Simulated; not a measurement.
C2H3B, SMILES B1C=C1: the interaction energy of a dimer with the counterpoise correction, run with the DFT code, driven from Python.

The script, `dimer.py`:
```python
from dataclasses import dataclass

import dft as az


@dataclass(frozen=True)
class Options:
    basis_set: str = "def2-SVP"
    method: str = "mp2"


settings = Options()

FIRST = [
    ("B", (-0.8032, 0.0079, -0.1977)),
    ("C", (0.5875, -0.0913, -0.5658)),
    ("C", (0.2186, 0.0487, 0.7823)),
    ("H", (-1.92, 0.1295, -0.5049)),
    ("H", (1.3542, -0.2163, -1.3455)),
    ("H", (0.563, 0.1217, 1.8317)),
]
SECOND = [
    ("B", (4.1166, -2.1013, -4.0745)),
    ("C", (2.9107, -2.8047, -4.4358)),
    ("C", (3.0041, -2.1455, -3.199)),
    ("H", (5.2315, -1.8394, -4.2862)),
    ("H", (2.3435, -3.3966, -5.1702)),
    ("H", (2.4964, -1.8838, -2.2508)),
]

def energy(atoms, ghosts=()):
    molecule = az.Crystal.molecule()
    for symbol, xyz in atoms:
        molecule = molecule.atom(symbol, xyz)
    calc = (
        molecule.calculation()
        .basis(gaussian=settings.basis_set)
        .correlation(settings.method)
    )
    deck = calc.input()
    if ghosts:
        deck = deck.set(az.key.basis.gaussian.ghost_atoms, [{"symbol": s, "position_ang": list(xyz)} for s, xyz in ghosts])
    return az.Session.from_dict(deck).plan().execute().report["free_energy_ev"]


def main() -> None:
    both = energy(FIRST + SECOND)
    alone = energy(FIRST) + energy(SECOND)
    ghosted = energy(FIRST, SECOND) + energy(SECOND, FIRST)
    print(f"dimer {both:.6f} eV")
    print(f"interaction, uncorrected   {96.485332 * (both - alone):8.3f} kJ/mol")
    print(f"interaction, counterpoise  {96.485332 * (both - ghosted):8.3f} kJ/mol")
    print(f"basis-set superposition    {96.485332 * (alone - ghosted):8.3f} kJ/mol")


if __name__ == "__main__":
    main()
```

How large is the interaction at this pose, and how much of it is basis-set superposition?

Uncorrected it is -0.041 kJ/mol, with the counterpoise correction 1.217 kJ/mol; the difference, 1.258 kJ/mol, is the superposition error. The sign changes with the correction, so this basis doesn't settle it.

The output:

Running `python dimer.py` prints:
```text
dimer -5570.153613 eV
interaction, uncorrected     -0.041 kJ/mol
interaction, counterpoise     1.217 kJ/mol
basis-set superposition       1.258 kJ/mol
```

Total energies depend on the basis set; only differences at equal settings carry meaning. The dimer is a generated trial pose of unrelaxed monomers, not a minimum, so the figure is no binding energy, and the basis set is small. Finished in 4.5 s on 1 thread of Arm Neoverse V1, on a shared host, peak memory 0.24 GiB.
